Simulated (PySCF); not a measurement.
# CH₅ClF₂Si₂: core binding energies at several levels of theory, part 4 of 4

PySCF 2.14.0. Atoms count from 0. The steps go on from the part before.

## Step 9: X-ray photoelectron lines: SCAN, X2C

Job settings and geometry (Å):

```
{"job": {"kind": "xps", "basis": "def2-TZVP"}, "charge": 0, "multiplicity": 1}
F      0.252012    -1.790957     0.634491
C      0.063514    -0.703966    -0.194390
F      0.037669    -1.177729    -1.481750
Si    -1.657786     0.070315     0.196473
Si     1.629906     0.381268     0.023183
Cl     1.334832     2.126137    -1.039624
H     -1.601501     0.652984     1.568308
H     -2.665155    -1.024542     0.129246
H     -1.951818     1.130054    -0.806558
H      2.803486    -0.352223    -0.517345
H      1.792077     0.714417     1.462980
```

With the program's defaults for keys left out, this is: delta-SCF UKS SCAN, def2-TZVP on the ionised atom, pcseg-1 elsewhere, spin-free X2C.

Log:

```text
ground state, core basis on atom 0 (F), 138 functions
  cycle   1  E = -1282.42724726  |g| = 6.50e-01
  cycle   2  E = -1282.26621240  |g| = 1.20e+00
  cycle   3  E = -1282.49690362  |g| = 8.62e-02
  cycle   4  E = -1282.49807957  |g| = 4.49e-02
  cycle   5  E = -1282.49854841  |g| = 1.43e-02
  cycle   6  E = -1282.49857917  |g| = 4.89e-03
  cycle   7  E = -1282.49858393  |g| = 6.61e-04
  cycle   8  E = -1282.49858284  |g| = 2.34e-04
  E(ground) = -1282.56308240 Eh
hole in F 1s of atom 0
  cycle   1  E = -1256.11964937  |g| = 2.46e+00
  cycle   2  E = -1255.26877992  |g| = 2.22e+00
  cycle   3  E = -1256.58207767  |g| = 8.44e-01
  cycle   4  E = -1256.91581332  |g| = 4.48e-01
  cycle   5  E = -1256.98777967  |g| = 1.76e-01
  cycle   6  E = -1256.99762433  |g| = 5.88e-02
  cycle   7  E = -1256.99895785  |g| = 1.12e-02
  cycle   8  E = -1256.99902718  |g| = 2.50e-03
  cycle   9  E = -1256.99903340  |g| = 4.23e-04
  E(ion) = -1257.06957170 Eh   <S^2> = 0.7568   hole on atom = 1.000   binding energy = 693.714 eV
ground state, core basis on atom 1 (C), 138 functions
  cycle   1  E = -1282.46611525  |g| = 8.51e-02
  cycle   2  E = -1282.46337218  |g| = 1.55e-01
  cycle   3  E = -1282.46720037  |g| = 9.48e-03
  cycle   4  E = -1282.46722038  |g| = 3.43e-03
  cycle   5  E = -1282.46722394  |g| = 8.64e-04
  cycle   6  E = -1282.46722130  |g| = 4.10e-04
  E(ground) = -1282.52992784 Eh
hole in C 1s of atom 1
  cycle   1  E = -1271.06903508  |g| = 1.47e+00
  cycle   2  E = -1263.02168204  |g| = 3.30e+00
  cycle   3  E = -1270.77904852  |g| = 1.29e+00
  cycle   4  E = -1271.46975899  |g| = 6.21e-01
  cycle   5  E = -1271.60457750  |g| = 2.67e-01
  cycle   6  E = -1271.62443646  |g| = 1.27e-01
  cycle   7  E = -1271.63021954  |g| = 3.64e-02
  cycle   8  E = -1271.63069087  |g| = 1.19e-02
  cycle   9  E = -1271.63078611  |g| = 3.19e-03
  cycle  10  E = -1271.63079278  |g| = 1.44e-03
  cycle  11  E = -1271.63079535  |g| = 4.52e-04
  E(ion) = -1271.69432077 Eh   <S^2> = 0.7722   hole on atom = 1.000   binding energy = 294.852 eV
ground state, core basis on atom 3 (Si), 140 functions
  cycle   1  E = -1282.48496087  |g| = 3.99e-02
  cycle   2  E = -1282.48500266  |g| = 2.52e-02
  cycle   3  E = -1282.48506022  |g| = 1.11e-02
  cycle   4  E = -1282.48508322  |g| = 1.31e-03
  cycle   5  E = -1282.48508244  |g| = 3.78e-04
  E(ground) = -1282.50634407 Eh
hole in Si 1s of atom 3
  cycle   1  E = -1213.52251414  |g| = 2.95e+00
  cycle   2  E = -1213.59133959  |g| = 1.68e+00
  cycle   3  E = -1214.21397168  |g| = 6.48e-01
  cycle   4  E = -1214.43581308  |g| = 2.62e-01
  cycle   5  E = -1214.45236397  |g| = 1.13e-01
  cycle   6  E = -1214.45785992  |g| = 1.92e-02
  cycle   7  E = -1214.45801936  |g| = 7.90e-03
  cycle   8  E = -1214.45805497  |g| = 2.09e-03
  cycle   9  E = -1214.45805854  |g| = 9.45e-04
  cycle  10  E = -1214.45805817  |g| = 6.04e-04
  cycle  11  E = -1214.45805906  |g| = 2.64e-04
  E(ion) = -1214.48766682 Eh   <S^2> = 0.7525   hole on atom = 1.000   binding energy = 1850.882 eV
hole in Si 2p of atom 3
  cycle   1  E = -1278.19529274  |g| = 1.18e+00
  cycle   2  E = -1278.05845317  |g| = 1.00e+00
  cycle   3  E = -1278.45614925  |g| = 3.38e-01
  cycle   4  E = -1278.50479781  |g| = 1.30e-01
  cycle   5  E = -1278.50947321  |g| = 4.29e-02
  cycle   6  E = -1278.51033785  |g| = 1.30e-02
  cycle   7  E = -1278.51042668  |g| = 2.80e-03
  cycle   8  E = -1278.51043199  |g| = 1.27e-03
  cycle   9  E = -1278.51043237  |g| = 6.78e-04
  cycle  10  E = -1278.51043259  |g| = 4.02e-04
  E(ion) = -1278.54451086 Eh   <S^2> = 0.7528   hole on atom = 1.003   binding energy = 107.807 eV
  2p3/2 = 107.591 eV   2p1/2 = 108.201 eV
ground state, core basis on atom 4 (Si), 140 functions
  cycle   1  E = -1282.49090581  |g| = 5.34e-02
  cycle   2  E = -1282.49061860  |g| = 5.64e-02
  cycle   3  E = -1282.49142348  |g| = 1.16e-02
  cycle   4  E = -1282.49145906  |g| = 3.84e-03
  cycle   5  E = -1282.49146133  |g| = 9.47e-04
  cycle   6  E = -1282.49146302  |g| = 2.67e-04
  E(ground) = -1282.51262391 Eh
hole in Si 1s of atom 4
  cycle   1  E = -1213.49129477  |g| = 2.95e+00
  cycle   2  E = -1213.11830673  |g| = 1.94e+00
  cycle   3  E = -1213.87109425  |g| = 9.18e-01
  cycle   4  E = -1214.39863289  |g| = 2.72e-01
  cycle   5  E = -1214.42149529  |g| = 1.55e-01
  cycle   6  E = -1214.43133108  |g| = 3.49e-02
  cycle   7  E = -1214.43191405  |g| = 9.43e-03
  cycle   8  E = -1214.43196286  |g| = 4.24e-03
  cycle   9  E = -1214.43197127  |g| = 1.60e-03
  cycle  10  E = -1214.43197063  |g| = 7.13e-04
  cycle  11  E = -1214.43197186  |g| = 3.93e-04
  E(ion) = -1214.45968740 Eh   <S^2> = 0.7524   hole on atom = 1.000   binding energy = 1851.815 eV
hole in Si 2p of atom 4
  cycle   1  E = -1278.16643852  |g| = 1.19e+00
  cycle   2  E = -1277.76490579  |g| = 1.25e+00
  cycle   3  E = -1278.36456289  |g| = 4.55e-01
  cycle   4  E = -1278.48194810  |g| = 1.24e-01
  cycle   5  E = -1278.48591044  |g| = 7.32e-02
  cycle   6  E = -1278.48815625  |g| = 1.56e-02
  cycle   7  E = -1278.48828468  |g| = 4.02e-03
  cycle   8  E = -1278.48829088  |g| = 2.43e-03
  cycle   9  E = -1278.48829378  |g| = 7.28e-04
  cycle  10  E = -1278.48829210  |g| = 2.39e-04
  E(ion) = -1278.51983297 Eh   <S^2> = 0.7518   hole on atom = 1.003   binding energy = 108.649 eV
  2p3/2 = 108.390 eV   2p1/2 = 109.004 eV
ground state, core basis on atom 5 (Cl), 140 functions
  cycle   1  E = -1282.47051006  |g| = 4.56e-02
  cycle   2  E = -1282.47034865  |g| = 4.37e-02
  cycle   3  E = -1282.47084042  |g| = 1.08e-02
  cycle   4  E = -1282.47086838  |g| = 3.17e-03
  cycle   5  E = -1282.47086853  |g| = 6.43e-04
  cycle   6  E = -1282.47086905  |g| = 1.65e-04
  E(ground) = -1282.51663152 Eh
hole in Cl 1s of atom 5
  cycle   1  E = -1177.24776664  |g| = 3.72e+00
  cycle   2  E = -1177.15953225  |g| = 1.90e+00
  cycle   3  E = -1177.83668418  |g| = 9.75e-01
  cycle   4  E = -1178.32235554  |g| = 2.46e-01
  cycle   5  E = -1178.33171501  |g| = 1.90e-01
  cycle   6  E = -1178.34328399  |g| = 5.29e-02
  cycle   7  E = -1178.34434059  |g| = 9.31e-03
  cycle   8  E = -1178.34437482  |g| = 3.10e-03
  cycle   9  E = -1178.34437740  |g| = 1.63e-03
  cycle  10  E = -1178.34437933  |g| = 2.04e-04
  E(ion) = -1178.40146430 Eh   <S^2> = 0.7518   hole on atom = 1.000   binding energy = 2833.118 eV
hole in Cl 2p of atom 5
  cycle   1  E = -1274.38305787  |g| = 1.62e+00
  cycle   2  E = -1274.04906745  |g| = 1.34e+00
  cycle   3  E = -1274.68941870  |g| = 5.33e-01
  cycle   4  E = -1274.82338099  |g| = 1.86e-01
  cycle   5  E = -1274.83196120  |g| = 1.02e-01
  cycle   6  E = -1274.83539110  |g| = 3.43e-02
  cycle   7  E = -1274.83587837  |g| = 4.58e-03
  cycle   8  E = -1274.83588392  |g| = 2.83e-03
  cycle   9  E = -1274.83588795  |g| = 8.34e-04
  cycle  10  E = -1274.83588727  |g| = 1.86e-04
  E(ion) = -1274.89094231 Eh   <S^2> = 0.7513   hole on atom = 1.001   binding energy = 207.506 eV
  2p3/2 = 206.928 eV   2p1/2 = 208.548 eV
```

Run time: 42 s. Hardware: 1 thread of Arm Neoverse V2, shared host; peak memory 0.55 GiB.

The holes in one table. −ε is the ground-state orbital energy:

```tsv
hole	stands for	environment	ΔSCF (eV; 2p as the shell's mean)	−ε (eV)	⟨S²⟩
F1s on F0	F0, F2	fluorine of a CF2 group	693.71	667.5	0.757
C1s on C1	C1	fully substituted sp3 carbon bonded to 2 F and 2 Si	294.85	277.8	0.772
Si1s on Si3	Si3	silicon bonded to C, 3 H	1850.88	1794.8	0.752
Si2p on Si3	Si3	silicon bonded to C, 3 H	107.79	96.8	0.753
Si1s on Si4	Si4	silicon bonded to C, Cl, 2 H	1851.81	1795.8	0.752
Si2p on Si4	Si4	silicon bonded to C, Cl, 2 H	108.59	97.7	0.752
Cl1s on Cl5	Cl5	chlorine bonded to Si	2833.12	2764.7	0.752
Cl2p on Cl5	Cl5	chlorine bonded to Si	207.47	194.0	0.751
```

Each hole run stands for the others of its class of like atoms.

With the spin-orbit splitting: Si3 2p3/2 107.59, 2p1/2 108.20 eV; Si4 2p3/2 108.39, 2p1/2 109.00 eV; Cl5 2p3/2 206.93, 2p1/2 208.55 eV. The table gives each 2p level as the mean over the whole 2p shell (two parts 2p3/2, one part 2p1/2), which differs a little from the single hole in the log.

## Step 10: Core holes by ΔSCF: SCAN, non-relativistic

Same as in step 9 but for these lines:

```diff
@@ -1,2 +1,2 @@
-{"job": {"kind": "xps", "basis": "def2-TZVP"}, "charge": 0, "multiplicity": 1}
+{"job": {"kind": "xps", "x2c": false}, "charge": 0, "multiplicity": 1}
 F      0.252012    -1.790957     0.634491
```

Level: delta-SCF UKS SCAN, pcX-2 on the ionised atom, pcseg-1 elsewhere, non-relativistic.

Log:

```text
ground state, core basis on atom 0 (F), 152 functions
  cycle   1  E = -1279.89073822  |g| = 6.47e-01
  cycle   2  E = -1279.73601173  |g| = 1.18e+00
  cycle   3  E = -1279.95799502  |g| = 8.58e-02
  cycle   4  E = -1279.95902161  |g| = 4.91e-02
  cycle   5  E = -1279.95955350  |g| = 1.52e-02
  cycle   6  E = -1279.95958804  |g| = 5.58e-03
  cycle   7  E = -1279.95959616  |g| = 7.66e-04
  cycle   8  E = -1279.95959761  |g| = 2.42e-04
  E(ground) = -1280.02471870 Eh
hole in F 1s of atom 0
  cycle   1  E = -1253.60587869  |g| = 2.58e+00
  cycle   2  E = -1252.72751841  |g| = 2.47e+00
  cycle   3  E = -1254.14365076  |g| = 7.97e-01
  cycle   4  E = -1254.40148357  |g| = 5.02e-01
  cycle   5  E = -1254.49984144  |g| = 1.67e-01
  cycle   6  E = -1254.50857455  |g| = 5.87e-02
  cycle   7  E = -1254.50989870  |g| = 1.26e-02
  cycle   8  E = -1254.50998511  |g| = 2.36e-03
  cycle   9  E = -1254.50998780  |g| = 5.40e-04
  cycle  10  E = -1254.50998861  |g| = 2.22e-04
  E(ion) = -1254.58097487 Eh   <S^2> = 0.7575   hole on atom = 1.000   binding energy = 692.360 eV
ground state, core basis on atom 1 (C), 152 functions
  cycle   1  E = -1279.92698727  |g| = 8.95e-02
  cycle   2  E = -1279.92447244  |g| = 1.48e-01
  cycle   3  E = -1279.92795707  |g| = 1.43e-02
  cycle   4  E = -1279.92798433  |g| = 8.18e-03
  cycle   5  E = -1279.92799684  |g| = 1.47e-03
  cycle   6  E = -1279.92799827  |g| = 4.91e-04
  E(ground) = -1279.99085126 Eh
hole in C 1s of atom 1
  cycle   1  E = -1268.53178977  |g| = 1.50e+00
  cycle   2  E = -1260.36418682  |g| = 3.54e+00
  cycle   3  E = -1268.43646634  |g| = 1.16e+00
  cycle   4  E = -1268.97539718  |g| = 6.01e-01
  cycle   5  E = -1269.08531469  |g| = 2.47e-01
  cycle   6  E = -1269.10489996  |g| = 1.00e-01
  cycle   7  E = -1269.10877270  |g| = 3.21e-02
  cycle   8  E = -1269.10908449  |g| = 1.17e-02
  cycle   9  E = -1269.10916684  |g| = 3.20e-03
  cycle  10  E = -1269.10917410  |g| = 1.32e-03
  cycle  11  E = -1269.10917632  |g| = 4.34e-04
  E(ion) = -1269.17313348 Eh   <S^2> = 0.7739   hole on atom = 1.000   binding energy = 294.365 eV
ground state, core basis on atom 3 (Si), 163 functions
  cycle   1  E = -1279.95536886  |g| = 2.59e-02
  cycle   2  E = -1279.95538748  |g| = 1.31e-02
  cycle   3  E = -1279.95540379  |g| = 8.88e-03
  cycle   4  E = -1279.95542063  |g| = 2.51e-03
  cycle   5  E = -1279.95542427  |g| = 6.42e-04
  cycle   6  E = -1279.95542394  |g| = 1.37e-04
  E(ground) = -1279.97761875 Eh
hole in Si 1s of atom 3
  cycle   1  E = -1211.18063986  |g| = 4.32e+00
  cycle   2  E = -1211.28459533  |g| = 2.11e+00
  cycle   3  E = -1211.91383609  |g| = 7.69e-01
  cycle   4  E = -1212.18143279  |g| = 3.77e-01
  cycle   5  E = -1212.22271362  |g| = 1.43e-01
  cycle   6  E = -1212.23050562  |g| = 2.86e-02
  cycle   7  E = -1212.23070323  |g| = 1.91e-02
  cycle   8  E = -1212.23089731  |g| = 3.73e-03
  cycle   9  E = -1212.23090380  |g| = 1.76e-03
  cycle  10  E = -1212.23090606  |g| = 7.07e-04
  cycle  11  E = -1212.23090429  |g| = 3.10e-04
  E(ion) = -1212.26034821 Eh   <S^2> = 0.7528   hole on atom = 1.000   binding energy = 1842.681 eV
hole in Si 2p of atom 3
  cycle   1  E = -1275.66940133  |g| = 1.23e+00
  cycle   2  E = -1275.53602608  |g| = 1.09e+00
  cycle   3  E = -1275.94414613  |g| = 3.16e-01
  cycle   4  E = -1275.98372153  |g| = 1.39e-01
  cycle   5  E = -1275.98881447  |g| = 4.60e-02
  cycle   6  E = -1275.98979834  |g| = 1.34e-02
  cycle   7  E = -1275.98988539  |g| = 4.60e-03
  cycle   8  E = -1275.98989559  |g| = 1.31e-03
  cycle   9  E = -1275.98989784  |g| = 6.15e-04
  cycle  10  E = -1275.98989826  |g| = 4.41e-04
  E(ion) = -1276.02367837 Eh   <S^2> = 0.7530   hole on atom = 1.002   binding energy = 107.592 eV
  2p3/2 = 107.373 eV   2p1/2 = 107.989 eV
ground state, core basis on atom 4 (Si), 163 functions
  cycle   1  E = -1279.95903873  |g| = 3.09e-02
  cycle   2  E = -1279.95902479  |g| = 2.42e-02
  cycle   3  E = -1279.95917966  |g| = 9.27e-03
  cycle   4  E = -1279.95919863  |g| = 3.96e-03
  cycle   5  E = -1279.95920149  |g| = 8.13e-04
  cycle   6  E = -1279.95920194  |g| = 1.14e-04
  E(ground) = -1279.98129930 Eh
hole in Si 1s of atom 4
  cycle   1  E = -1211.14488154  |g| = 4.32e+00
  cycle   2  E = -1210.80677044  |g| = 2.33e+00
  cycle   3  E = -1211.48782791  |g| = 1.06e+00
  cycle   4  E = -1212.12330747  |g| = 4.10e-01
  cycle   5  E = -1212.18778208  |g| = 1.82e-01
  cycle   6  E = -1212.19988879  |g| = 5.74e-02
  cycle   7  E = -1212.20114997  |g| = 1.82e-02
  cycle   8  E = -1212.20133087  |g| = 6.42e-03
  cycle   9  E = -1212.20134647  |g| = 2.96e-03
  cycle  10  E = -1212.20134809  |g| = 1.02e-03
  cycle  11  E = -1212.20134805  |g| = 4.54e-04
  E(ion) = -1212.22884780 Eh   <S^2> = 0.7526   hole on atom = 1.000   binding energy = 1843.638 eV
hole in Si 2p of atom 4
  cycle   1  E = -1275.63579277  |g| = 1.23e+00
  cycle   2  E = -1275.24472997  |g| = 1.32e+00
  cycle   3  E = -1275.85530396  |g| = 4.31e-01
  cycle   4  E = -1275.95633866  |g| = 1.33e-01
  cycle   5  E = -1275.96113158  |g| = 7.52e-02
  cycle   6  E = -1275.96345415  |g| = 1.68e-02
  cycle   7  E = -1275.96358348  |g| = 5.55e-03
  cycle   8  E = -1275.96359579  |g| = 3.11e-03
  cycle   9  E = -1275.96359866  |g| = 7.27e-04
  cycle  10  E = -1275.96359893  |g| = 2.70e-04
  E(ion) = -1275.99488821 Eh   <S^2> = 0.7521   hole on atom = 1.002   binding energy = 108.476 eV
  2p3/2 = 108.214 eV   2p1/2 = 108.834 eV
ground state, core basis on atom 5 (Cl), 163 functions
  cycle   1  E = -1279.94364968  |g| = 4.26e-02
  cycle   2  E = -1279.94356223  |g| = 3.66e-02
  cycle   3  E = -1279.94388021  |g| = 9.35e-03
  cycle   4  E = -1279.94389876  |g| = 3.19e-03
  cycle   5  E = -1279.94390494  |g| = 6.62e-04
  cycle   6  E = -1279.94390491  |g| = 4.22e-04
  E(ground) = -1279.98900649 Eh
hole in Cl 1s of atom 5
  cycle   1  E = -1175.11190981  |g| = 5.42e+00
  cycle   2  E = -1175.24191760  |g| = 2.26e+00
  cycle   3  E = -1175.77794750  |g| = 1.07e+00
  cycle   4  E = -1176.28784801  |g| = 3.82e-01
  cycle   5  E = -1176.32309182  |g| = 2.32e-01
  cycle   6  E = -1176.33964081  |g| = 6.48e-02
  cycle   7  E = -1176.34100652  |g| = 2.31e-02
  cycle   8  E = -1176.34122234  |g| = 5.11e-03
  cycle   9  E = -1176.34123048  |g| = 2.93e-03
  cycle  10  E = -1176.34123394  |g| = 5.53e-04
  cycle  11  E = -1176.34123364  |g| = 2.06e-04
  E(ion) = -1176.39598686 Eh   <S^2> = 0.7521   hole on atom = 1.000   binding energy = 2818.910 eV
hole in Cl 2p of atom 5
  cycle   1  E = -1271.86854004  |g| = 1.70e+00
  cycle   2  E = -1271.67989847  |g| = 1.37e+00
  cycle   3  E = -1272.22193180  |g| = 4.67e-01
  cycle   4  E = -1272.31522409  |g| = 2.01e-01
  cycle   5  E = -1272.32594578  |g| = 9.18e-02
  cycle   6  E = -1272.32872838  |g| = 3.19e-02
  cycle   7  E = -1272.32913540  |g| = 5.54e-03
  cycle   8  E = -1272.32914492  |g| = 3.19e-03
  cycle   9  E = -1272.32914778  |g| = 6.89e-04
  cycle  10  E = -1272.32915013  |g| = 1.71e-04
  E(ion) = -1272.38402189 Eh   <S^2> = 0.7515   hole on atom = 1.001   binding energy = 206.942 eV
  2p3/2 = 206.360 eV   2p1/2 = 207.985 eV
```

Run time: 44 s. Hardware: 1 thread of Arm Neoverse V2, shared host; peak memory 0.55 GiB.

Binding energies by hole, beside the orbital energy of the ground state; the difference holds orbital relaxation and, for a density functional, its self-interaction error:

```tsv
hole	stands for	environment	ΔSCF (eV; 2p as the shell's mean)	−ε (eV)	⟨S²⟩
F1s on F0	F0, F2	fluorine of a CF2 group	692.36	666.8	0.757
C1s on C1	C1	fully substituted sp3 carbon bonded to 2 F and 2 Si	294.37	277.8	0.774
Si1s on Si3	Si3	silicon bonded to C, 3 H	1842.68	1789.7	0.753
Si2p on Si3	Si3	silicon bonded to C, 3 H	107.58	96.7	0.753
Si1s on Si4	Si4	silicon bonded to C, Cl, 2 H	1843.64	1790.7	0.753
Si2p on Si4	Si4	silicon bonded to C, Cl, 2 H	108.42	97.7	0.752
Cl1s on Cl5	Cl5	chlorine bonded to Si	2818.91	2754.0	0.752
Cl2p on Cl5	Cl5	chlorine bonded to Si	206.90	193.7	0.752
```

Each hole run stands for the others of its class of like atoms.

With the spin-orbit splitting: Si3 2p3/2 107.37, 2p1/2 107.99 eV; Si4 2p3/2 108.21, 2p1/2 108.83 eV; Cl5 2p3/2 206.36, 2p1/2 207.99 eV. The table gives each 2p level as the mean over the whole 2p shell (two parts 2p3/2, one part 2p1/2), which differs a little from the single hole in the log.

## Step 11: Summary of results

What follows sums up all 4 parts.

| quantity | value |
| --- | --- |
| point group | C1 |
| rotational constants (main isotopes) | 2.47, 1.22, 1.02 GHz |
| Si1s binding energies, SCAN/pcX-2 | Si4 1847.98, Si3 1847.03 eV |
| Si2p binding energies, SCAN/pcX-2 | Si4 108.37, Si3 107.53 eV |
| F1s binding energies, SCAN/pcX-2 | F0 693.00 eV |
| C1s binding energies, SCAN/pcX-2 | C1 294.46 eV |
| Cl1s binding energies, SCAN/pcX-2 | Cl5 2828.95 eV |
| Cl2p binding energies, SCAN/pcX-2 | Cl5 206.91 eV |
| Si1s binding energies, B3LYP/pcX-2 | Si4 1846.61, Si3 1845.70 eV |
| Si2p binding energies, B3LYP/pcX-2 | Si4 108.31, Si3 107.52 eV |
| F1s binding energies, B3LYP/pcX-2 | F0 692.65 eV |
| C1s binding energies, B3LYP/pcX-2 | C1 294.44 eV |
| Cl1s binding energies, B3LYP/pcX-2 | Cl5 2826.49 eV |
| Cl2p binding energies, B3LYP/pcX-2 | Cl5 206.48 eV |
| Si1s binding energies, PBE0/pcX-2 | Si4 1845.78, Si3 1844.84 eV |
| Si2p binding energies, PBE0/pcX-2 | Si4 107.99, Si3 107.17 eV |
| F1s binding energies, PBE0/pcX-2 | F0 692.09 eV |
| C1s binding energies, PBE0/pcX-2 | C1 293.99 eV |
| Cl1s binding energies, PBE0/pcX-2 | Cl5 2825.88 eV |
| Cl2p binding energies, PBE0/pcX-2 | Cl5 206.30 eV |
| Si1s binding energies, PBE/pcX-2 | Si4 1844.50, Si3 1843.63 eV |
| Si2p binding energies, PBE/pcX-2 | Si4 107.53, Si3 106.78 eV |
| F1s binding energies, PBE/pcX-2 | F0 691.80 eV |
| C1s binding energies, PBE/pcX-2 | C1 293.40 eV |
| Cl1s binding energies, PBE/pcX-2 | Cl5 2824.36 eV |
| Cl2p binding energies, PBE/pcX-2 | Cl5 205.80 eV |
| Si1s binding energies, HF/pcX-2 | Si4 1849.13, Si3 1848.07 eV |
| Si2p binding energies, HF/pcX-2 | Si4 108.04, Si3 107.12 eV |
| F1s binding energies, HF/pcX-2 | F0 692.17 eV |
| C1s binding energies, HF/pcX-2 | C1 294.60 eV |
| Cl1s binding energies, HF/pcX-2 | Cl5 2830.02 eV |
| Cl2p binding energies, HF/pcX-2 | Cl5 206.46 eV |
| Si1s binding energies, SCAN/pcX-1 | Si4 1848.06, Si3 1847.06 eV |
| Si2p binding energies, SCAN/pcX-1 | Si4 108.55, Si3 107.66 eV |
| F1s binding energies, SCAN/pcX-1 | F0 693.15 eV |
| C1s binding energies, SCAN/pcX-1 | C1 294.47 eV |
| Cl1s binding energies, SCAN/pcX-1 | Cl5 2828.98 eV |
| Cl2p binding energies, SCAN/pcX-1 | Cl5 207.02 eV |
| Si1s binding energies, SCAN/def2-TZVP | Si4 1851.81, Si3 1850.88 eV |
| Si2p binding energies, SCAN/def2-TZVP | Si4 108.59, Si3 107.79 eV |
| F1s binding energies, SCAN/def2-TZVP | F0 693.71 eV |
| C1s binding energies, SCAN/def2-TZVP | C1 294.85 eV |
| Cl1s binding energies, SCAN/def2-TZVP | Cl5 2833.12 eV |
| Cl2p binding energies, SCAN/def2-TZVP | Cl5 207.47 eV |
| Si1s binding energies, SCAN/pcX-2, non-relativistic | Si4 1843.64, Si3 1842.68 eV |
| Si2p binding energies, SCAN/pcX-2, non-relativistic | Si4 108.42, Si3 107.58 eV |
| F1s binding energies, SCAN/pcX-2, non-relativistic | F0 692.36 eV |
| C1s binding energies, SCAN/pcX-2, non-relativistic | C1 294.37 eV |
| Cl1s binding energies, SCAN/pcX-2, non-relativistic | Cl5 2818.91 eV |
| Cl2p binding energies, SCAN/pcX-2, non-relativistic | Cl5 206.90 eV |

In words: Single values in the summary come from the first sound run of each kind (SCAN/pcX-2), which need not be the best level. The start of the PBE0/def2-SVP relaxation was shaken at random by about 0.01 Å, so part of the energy gained, and of the first lengths quoted, undoes that. Relaxing lowered the energy by 0.128 eV in 9 steps; the close pair that moved most is Si4–Cl5, from 2.013 to 2.064 Å. At SCAN/pcX-2: The Si1s levels kept as sound span 0.96 eV, from Si3 (silicon bonded to C, 3 H) up to Si4 (silicon bonded to C, Cl, 2 H). At PBE0/pcX-2: Si4 (silicon bonded to C, Cl, 2 H) binds its Si1s electron 0.94 eV more tightly than Si3 (silicon bonded to C, 3 H). At PBE/pcX-2: Si4 (silicon bonded to C, Cl, 2 H) binds its Si1s electron 0.87 eV more tightly than Si3 (silicon bonded to C, 3 H). At PBE/pcX-2: The Si2p levels kept as sound span 0.75 eV, from Si3 (silicon bonded to C, 3 H) up to Si4 (silicon bonded to C, Cl, 2 H). At HF/pcX-2: The Si2p levels kept as sound span 0.92 eV, from Si3 (silicon bonded to C, 3 H) up to Si4 (silicon bonded to C, Cl, 2 H). At SCAN/pcX-1: Si4 (silicon bonded to C, Cl, 2 H) binds its Si1s electron 1.00 eV more tightly than Si3 (silicon bonded to C, 3 H). At SCAN/pcX-1: The Si2p levels kept as sound span 0.89 eV, from Si3 (silicon bonded to C, 3 H) up to Si4 (silicon bonded to C, Cl, 2 H). At SCAN/def2-TZVP: The Si1s levels kept as sound span 0.93 eV, from Si3 (silicon bonded to C, 3 H) up to Si4 (silicon bonded to C, Cl, 2 H). At SCAN/pcX-2, non-relativistic: Si4 (silicon bonded to C, Cl, 2 H) binds its Si1s electron 0.96 eV more tightly than Si3 (silicon bonded to C, 3 H). The Si2p levels kept as sound span 0.84 eV, from Si3 (silicon bonded to C, 3 H) up to Si4 (silicon bonded to C, Cl, 2 H).
